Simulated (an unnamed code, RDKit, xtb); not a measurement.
# C2H10Ge2O: ranking a sample of isomers, part 2 of 2

A sample of isomers of C2H10Ge2O is drawn. Aim: find which of them has the lowest free energy at 298.15 K, then its properties. The sample is small against all isomers, and the most stable one of this formula need not be in it.

xtb, the unnamed code and PySCF; isolated molecules. Earlier steps stand in the parts before.

### Step 10. c927b at MP2/def2-TZVPP

The input, input.yaml:

```yaml
basis:
  gaussian:
    orbitals: def2-TZVPP
crystal:
  periodic: [false, false, false]
  atoms:
    - {symbol: C, position_ang: [0.600632, -0.191116, -1.968299]}
    - {symbol: C, position_ang: [2.442155, 1.922055, -0.343544]}
    - {symbol: Ge, position_ang: [2.153466, 0.034627, -0.791663]}
    - {symbol: Ge, position_ang: [0.585522, -0.717764, 1.950698]}
    - {symbol: O, position_ang: [1.864875, -0.880984, 0.726722]}
    - {symbol: H, position_ang: [0.406679, -1.259414, -2.145036]}
    - {symbol: H, position_ang: [0.779591, 0.299944, -2.937653]}
    - {symbol: H, position_ang: [-0.294566, 0.257154, -1.510527]}
    - {symbol: H, position_ang: [3.422160, -0.609733, -1.391611]}
    - {symbol: H, position_ang: [2.692250, 2.497118, -1.248846]}
    - {symbol: H, position_ang: [1.532575, 2.352597, 0.102733]}
    - {symbol: H, position_ang: [3.267540, 2.022264, 0.376739]}
    - {symbol: H, position_ang: [-0.799121, -0.957224, 1.301210]}
    - {symbol: H, position_ang: [0.624156, 0.701433, 2.567900]}
    - {symbol: H, position_ang: [0.875424, -1.784470, 3.021867]}
correlation:
  method: mp2
  frozen_orbitals: {O: 1, C: 1, H: 0, Ge: 9}
```

The run is started by

```sh
dft run input.yaml --threads 4 --pin off --max-ram 7830MiB --events-out events.jsonl --progress --plain --runs-dir runs
```

The program printed:

```text
Warning: RAYON_NUM_THREADS=4 ignored (pool sized by the plan → 4); use --threads N
Functional definition: HF
  name "HF"
  exchange = exact_x
  correlation = 0
1963 factors; integrals over basis functions are off by at most 1.2e-3 eV
mean field evaluation 1: about -117201.4470 eV, gradient 4.9e1 eV
mean field evaluation 2: about -117201.6471 eV, gradient 4.9e1 eV
mean field evaluation 4: about -117206.7992 eV, gradient 5.9e0 eV
mean field evaluation 8: about -117206.9008 eV, gradient 2.7e-1 eV
mean field evaluation 16: about -117206.9017 eV, gradient 1.7e-6 eV
mean field -117206.90167248 eV, -4307.2741907723 hartree, gradient 1.7e-6 eV, S^2 0.000000; 0 other end points of the search recorded, 0 dependent functions left out
21 core orbitals not correlated: weight in the atoms' cores, before any rotation towards them, 1.000 or more for the frozen orbitals, at most 0.000 for the correlated occupied ones
reference -117206.90167248 eV, -4307.2741907723 hartree; 26, 26 occupied and 282, 282 virtual orbitals, 1963 factors
second order -30.49857246 eV of doubles, -0.00000000 eV of singles
Total energy: -117237.40024494 eV, -4308.3949926376 hartree
```

It took 10 s on 4 threads of Arm Neoverse V1, shared host; peak memory 1.1 GiB.

### Step 11. c875a at CCSD(T)/def2-SVP

The input, input.yaml:

```yaml
crystal:
  periodic: [false, false, false]
  atoms:
    - symbol: C
      position_ang: [1.435972, 0.743480, 0.901277]
    - symbol: C
      position_ang: [0.188603, 1.595163, 0.651014]
    - symbol: Ge
      position_ang: [-0.911955, 0.928200, -0.836869]
    - symbol: Ge
      position_ang: [-2.247626, -1.503379, 0.825479]
    - symbol: O
      position_ang: [-1.322320, -0.788642, -0.518813]
    - symbol: H
      position_ang: [1.167931, -0.302798, 1.116796]
    - symbol: H
      position_ang: [2.021503, 1.121666, 1.755286]
    - symbol: H
      position_ang: [2.100993, 0.734309, 0.022244]
    - symbol: H
      position_ang: [0.456613, 2.641926, 0.425710]
    - symbol: H
      position_ang: [-0.453611, 1.626482, 1.547742]
    - symbol: H
      position_ang: [-2.226047, 1.738177, -0.974717]
    - symbol: H
      position_ang: [-0.132331, 0.905026, -2.167967]
    - symbol: H
      position_ang: [-3.609028, -0.780970, 0.962797]
    - symbol: H
      position_ang: [-2.441368, -2.988308, 0.471470]
    - symbol: H
      position_ang: [-1.445485, -1.353070, 2.140146]
basis:
  gaussian: {orbitals: def2-SVP}
correlation: {method: ccsd_t, frozen_orbitals: {O: 1, C: 1, H: 0, Ge: 9}}
```

The run is started by

```sh
dft run input.yaml --threads 4 --pin off --max-ram 7830MiB --events-out events.jsonl --progress --plain --runs-dir runs
```

The program printed, shortened:

```text
Warning: RAYON_NUM_THREADS=4 ignored (pool sized by the plan → 4); use --threads N
Functional definition: HF
  name "HF"
[...]
1568 factors; integrals over basis functions are off by at most 1.4e-3 eV
[...]
mean field -117187.04511086 eV, -4306.5444755921 hartree, gradient 7.7e-6 eV, S^2 0.000000; 0 other end points of the search recorded, 0 dependent functions left out
21 core orbitals not correlated: weight in the atoms' cores, before any rotation towards them, 1.000 or more for the frozen orbitals, at most 0.000 for the correlated occupied ones
reference -117187.04511086 eV, -4306.5444755921 hartree; 26, 26 occupied and 109, 109 virtual orbitals, 1568 factors
second order -25.76648182 eV of doubles, -0.00000000 eV of singles
cycle   1  -26.00559431 eV  change   -2.4e-1 eV  update   1.3e-1
[...]
cycle   9  -26.98927622 eV  change   -1.7e-5 eV  update   2.8e-5
perturbative correction -0.75524926 eV, -0.0277548984 hartree
Total energy: -117214.78963634 eV, -4307.5640680974 hartree
```

Wall time 56 s (4 threads of Arm Neoverse V1, shared host); peak memory 1.5 GiB.

### Step 12. The ranking

Energies in kcal/mol from c927b; G adds the thermal terms to the CCSD(T)/def2-SVP + MP2/def2-TZVPP - MP2/def2-SVP energy. The columns left of the relaxed level are at the tight-binding geometries.

```tsv
label	SMILES	spin	GFN2-xTB	HF/STO-3G	r2SCAN-D4/def2-SVP	B3LYP-D3(BJ)/def2-SVP	HF/def2-SVP	MP2/def2-SVP	CCSD(T)/def2-SVP + MP2/def2-TZVPP - MP2/def2-SVP	G	share at equilibrium	T1
c927b	[CH3][GeH]([CH3])[O][GeH3]	singlet	0.0	0.0	0.0	0.0	0.0	0.0	0.0	0.0	100.0 %	0.010
c875a	C[CH2][GeH2][O][GeH3]	singlet	0.2	11.4	9.9	8.7	8.9	8.8	11.3	12.2	< 0.1 %	0.011
c326a	C[O][Ge@H]([CH3])[GeH3]	singlet	11.5	7.4	18.0	17.8	22.3	23.7	22.6	23.1	< 0.1 %	0.011
```

Lowest found: c927b, `[CH3][GeH]([CH3])[O][GeH3]`, a singlet. Bond lengths: C1–Ge3 1.961 Å, C2–Ge3 1.961 Å, Ge3–O5 1.796 Å, Ge4–O5 1.778 Å, C1–H6 1.100 Å, C1–H7 1.101 Å, C1–H8 1.101 Å, Ge3–H9 1.544 Å, C2–H10 1.101 Å, C2–H11 1.101 Å, C2–H12 1.100 Å, Ge4–H13 1.548 Å, Ge4–H14 1.548 Å, Ge4–H15 1.539 Å. Some angles: C1–Ge3–C2 111.4°, C1–Ge3–O5 108.7°, C2–Ge3–O5 108.7°, Ge3–O5–Ge4 130.6°, C1–Ge3–H9 111.7°, C2–Ge3–H9 111.7°, O5–Ge3–H9 104.3°, Ge3–C1–H6 110.3°, Ge3–C1–H7 110.4°, Ge3–C1–H8 110.3°.

```xyz
15

C     0.6006   -0.1911   -1.9683
C     2.4422    1.9221   -0.3435
Ge    2.1535    0.0346   -0.7917
Ge    0.5855   -0.7178    1.9507
O     1.8649   -0.8810    0.7267
H     0.4067   -1.2594   -2.1450
H     0.7796    0.2999   -2.9377
H    -0.2946    0.2572   -1.5105
H     3.4222   -0.6097   -1.3916
H     2.6923    2.4971   -1.2488
H     1.5326    2.3526    0.1027
H     3.2675    2.0223    0.3767
H    -0.7991   -0.9572    1.3012
H     0.6242    0.7014    2.5679
H     0.8754   -1.7845    3.0219
```

### Step 13. Outcome

What follows sums up all 2 parts.

```
                                 quantity                                                                     value
                   lowest structure found                                       [CH3][GeH]([CH3])[O][GeH3], singlet
                            next finalist                 C[CH2][GeH2][O][GeH3], singlet, 12.2 kcal/mol higher in G
share at equilibrium, among the finalists                                                                   100.0 %
                                   funnel  24 starts, 24 minima at GFN2-xTB, 14 screening runs, 3 relaxed, 3 ranked
```

In words: The lowest structure found is `[CH3][GeH]([CH3])[O][GeH3]`. Among the finalists first place is clear (12.2 kcal/mol); structures outside the list aren't covered. HF/STO-3G, r2SCAN-D4/def2-SVP, B3LYP-D3(BJ)/def2-SVP, HF/def2-SVP and MP2/def2-SVP already put its bonding pattern lowest among the structures in one piece; GFN2-xTB favours the singlet C[CH2][GeH2][O][GeH3] (c875d, not a finalist). 7 minima inside the window were never screened. Lowest found is not proven lowest: the search is finite, and each finalist counts with one conformer. Only 8 drawn patterns were tried, so whole families of isomers are missing, and the result ranks this sample alone.
